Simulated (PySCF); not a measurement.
**MP2/6-31G run of GaH3O2 (SMILES [OH][GaH][OH])**

Aim: the vertical ionisation energy of GaH3O2 at MP2/6-31G, from 2 runs. Input form: a Python script.

Program for the calculation: PySCF 2.14.0.

### Step 1. The system as given

GaH3O2 has 6 atoms, charge 0, and is taken as a singlet. As SMILES, `[OH][GaH][OH]`. The shape comes from GFN2-xTB, which is rough for such elements, and wasn't checked as a minimum. This is one conformer, not always the lowest.

Bond lengths: O1–Ga2 1.729 Å, Ga2–O3 1.718 Å, O1–H4 0.953 Å, Ga2–H5 1.506 Å, O3–H6 0.956 Å. Angles: O1–Ga2–O3 117.3°, O1–Ga2–H5 128.7°, O3–Ga2–H5 114.0°, Ga2–O1–H4 133.8°, Ga2–O3–H6 129.0°.

### Step 2. The energy at MP2/6-31G

The input, geometry.xyz:

```xyz
6

O     -1.254040    -0.563290    -0.429550
Ga     0.154520     0.409590    -0.188950
O      1.305530    -0.139690     0.962070
H     -2.019770    -0.487170    -0.991090
H      0.530990     1.703340    -0.861870
H      1.282770    -0.922790     1.509390
```

The input, calc.py:

```python
from pyscf import gto, mp

molecule = gto.M(
    atom='geometry.xyz',
    charge=0,
    basis='6-31g',
    verbose=3,
    spin=0,
    max_memory=1860,
)

mf = molecule.RHF()
mf.conv_tol = 1e-10
mf.kernel()
if not mf.converged:
    mf = mf.newton().run(mf.mo_coeff, mf.mo_occ)

pt = mp.MP2(mf, frozen=11).run()
e_tot = pt.e_tot
print(f'total energy: {e_tot:.8f} hartree')
```

On the command line:

```
OMP_NUM_THREADS=1 python calc.py
```

What it wrote:

```text
converged SCF energy = -2074.39342998764
E(RMP2) = -2074.84911485687  E_corr = -0.455684869229563
E(SCS-RMP2) = -2074.82517900396  E_corr = -0.431749016322325
total energy: -2074.84911486 hartree
```

Run time: 1.3 s. Hardware: 1 thread of Arm Neoverse V1, shared host; peak memory 0.13 GiB.

### Step 3. The doublet cation at the same level

The input, input.py:

```python
from pyscf import gto, scf, mp

molecule = gto.M(
    atom='''
O   -1.254040  -0.563290  -0.429550
Ga   0.154520   0.409590  -0.188950
O    1.305530  -0.139690   0.962070
H   -2.019770  -0.487170  -0.991090
H    0.530990   1.703340  -0.861870
H    1.282770  -0.922790   1.509390
''',
    max_memory=1860,
    spin=1,
    basis='6-31g',
    charge=1,
    verbose=4,
)

calc0 = scf.UHF(molecule)
calc0.conv_tol = 1e-10
calc0.kernel()
if not calc0.converged:
    calc0 = calc0.newton().run(calc0.mo_coeff, calc0.mo_occ)

pt = mp.MP2(calc0, frozen=11).run()
e_final = pt.e_tot
print('E(%s) = %.9f' % ('MP2', e_final))
```

On the command line:

```
OMP_NUM_THREADS=1 python input.py
```

What it wrote:

```text
PySCF version 2.14.0

[INPUT] num. atoms = 6
[INPUT] num. electrons = 49
[INPUT] charge = 1
[INPUT] spin (= nelec alpha-beta = 2S) = 1
[INPUT] symmetry False subgroup None
[INPUT] Mole.unit = angstrom
[INPUT] Symbol           X                Y                Z      unit          X                Y                Z       unit  Magmom
[INPUT]  1 O     -1.254040000000  -0.563290000000  -0.429550000000 AA   -2.369792149250  -1.064463828706  -0.811731856807 Bohr   0.0
[INPUT]  2 Ga     0.154520000000   0.409590000000  -0.188950000000 AA    0.292000480768   0.774012923361  -0.357063751237 Bohr   0.0
[INPUT]  3 O      1.305530000000  -0.139690000000   0.962070000000 AA    2.467094147403  -0.263975842340   1.818048812660 Bohr   0.0
[INPUT]  4 H     -2.019770000000  -0.487170000000  -0.991090000000 AA   -3.816812134613  -0.920617876104  -1.872888664795 Bohr   0.0
[INPUT]  5 H      0.530990000000   1.703340000000  -0.861870000000 AA    1.003425674883   3.218846097017  -1.628698254979 Bohr   0.0
[INPUT]  6 H      1.282770000000  -0.922790000000   1.509390000000 AA    2.424083980808  -1.743820370487   2.852333715157 Bohr   0.0

nuclear repulsion = 202.769278646914
number of shells = 27
number of NR pGTOs = 146
number of NR cGTOs = 51
basis = 6-31g
ecp = {}

******** <class 'pyscf.scf.uhf.UHF'> ********
method = UHF
initial guess = minao
damping factor = 0
level_shift factor = 0
DIIS = <class 'pyscf.scf.diis.CDIIS'>
diis_start_cycle = 1
diis_space = 8
diis_damp = 0
SCF conv_tol = 1e-10
SCF conv_tol_grad = None
SCF max_cycles = 50
direct_scf = True
direct_scf_tol = 1e-13
number electrons alpha = 25  beta = 24
Set gradient conv threshold to 1e-05
init E= -2073.90146769362
[... the frontier-level lines of each cycle are left out ...]

cycle= 1 E= -2073.85132932134  delta_E= 0.0501  |g|= 0.434  |ddm|= 1.66
cycle= 2 E= -2073.93308949238  delta_E= -0.0818  |g|= 0.324  |ddm|= 0.622
cycle= 3 E= -2073.97590074849  delta_E= -0.0428  |g|= 0.0616  |ddm|= 0.218
cycle= 4 E= -2073.98710366305  delta_E= -0.0112  |g|= 0.0531  |ddm|= 0.165
cycle= 5 E= -2073.9927294666  delta_E= -0.00563  |g|= 0.044  |ddm|= 0.0881
cycle= 6 E= -2074.00259068618  delta_E= -0.00986  |g|= 0.035  |ddm|= 0.176
cycle= 7 E= -2074.00973489745  delta_E= -0.00714  |g|= 0.0204  |ddm|= 0.18
cycle= 8 E= -2074.01228027587  delta_E= -0.00255  |g|= 0.0115  |ddm|= 0.139
cycle= 9 E= -2074.01284895074  delta_E= -0.000569  |g|= 0.00699  |ddm|= 0.0925
cycle= 10 E= -2074.012896023  delta_E= -4.71e-05  |g|= 0.00307  |ddm|= 0.0165
cycle= 11 E= -2074.01292075666  delta_E= -2.47e-05  |g|= 0.00147  |ddm|= 0.0175
cycle= 12 E= -2074.0129233218  delta_E= -2.57e-06  |g|= 0.00117  |ddm|= 0.0077
cycle= 13 E= -2074.01292524795  delta_E= -1.93e-06  |g|= 0.000456  |ddm|= 0.00521
cycle= 14 E= -2074.01292560493  delta_E= -3.57e-07  |g|= 0.000217  |ddm|= 0.00213
cycle= 15 E= -2074.01292566845  delta_E= -6.35e-08  |g|= 6.27e-05  |ddm|= 0.000484
cycle= 16 E= -2074.01292567406  delta_E= -5.61e-09  |g|= 1.44e-05  |ddm|= 0.000149
cycle= 17 E= -2074.01292567442  delta_E= -3.65e-10  |g|= 6.31e-06  |ddm|= 3.9e-05
cycle= 18 E= -2074.01292567452  delta_E= -9.91e-11  |g|= 3.93e-06  |ddm|= 1.63e-05
Extra cycle  E= -2074.01292567455  delta_E= -2.96e-11  |g|= 3.29e-06  |ddm|= 7.34e-06
converged SCF energy = -2074.01292567455  <S^2> = 0.76850267  2S+1 = 2.0184179

******** <class 'pyscf.mp.ump2.UMP2'> ********
nocc = (np.int64(14), np.int64(13)), nmo = (40, 40)
frozen orbitals 11
E(UMP2) = -2074.432456165  E_corr = -0.419530490450152
E(SCS-UMP2) = -2074.41030277788  E_corr = -0.397377103334309
E_corr(same-spin) = -0.122376329083699
E_corr(oppo-spin) = -0.297154161366452
E(MP2) = -2074.432456165
```

It took 1.5 s on 1 thread of Arm Neoverse V1, shared host; peak memory 0.13 GiB.

### Step 4. Outcome

Level: MP2/6-31G, 11 core orbitals frozen.

```
                                                                  quantity           value
                                              singlet GaH3O2: total energy  -2074.84911 Eh
                      singlet GaH3O2: dipole moment (Hartree–Fock density)          2.18 D
                       singlet GaH3O2: HOMO energy (Hartree–Fock orbitals)       -12.48 eV
                       singlet GaH3O2: LUMO energy (Hartree–Fock orbitals)         2.24 eV
                     singlet GaH3O2: HOMO–LUMO gap (Hartree–Fock orbitals)        14.72 eV
              singlet GaH3O2: correlation energy (11 core orbitals frozen)      -455.7 mEh
                                              doublet cation: total energy  -2074.43246 Eh
doublet cation: HOMO energy (Hartree–Fock orbitals) (highest over α and β)       -18.43 eV
 doublet cation: LUMO energy (Hartree–Fock orbitals) (lowest over α and β)        -8.22 eV
              doublet cation: correlation energy (11 core orbitals frozen)      -419.5 mEh
                         doublet cation: ⟨S²⟩ of the reference determinant           0.769
                        vertical ionisation energy (to the doublet cation)       11.338 eV
```

Removing an electron at fixed nuclei costs 11.34 eV (261 kcal/mol).
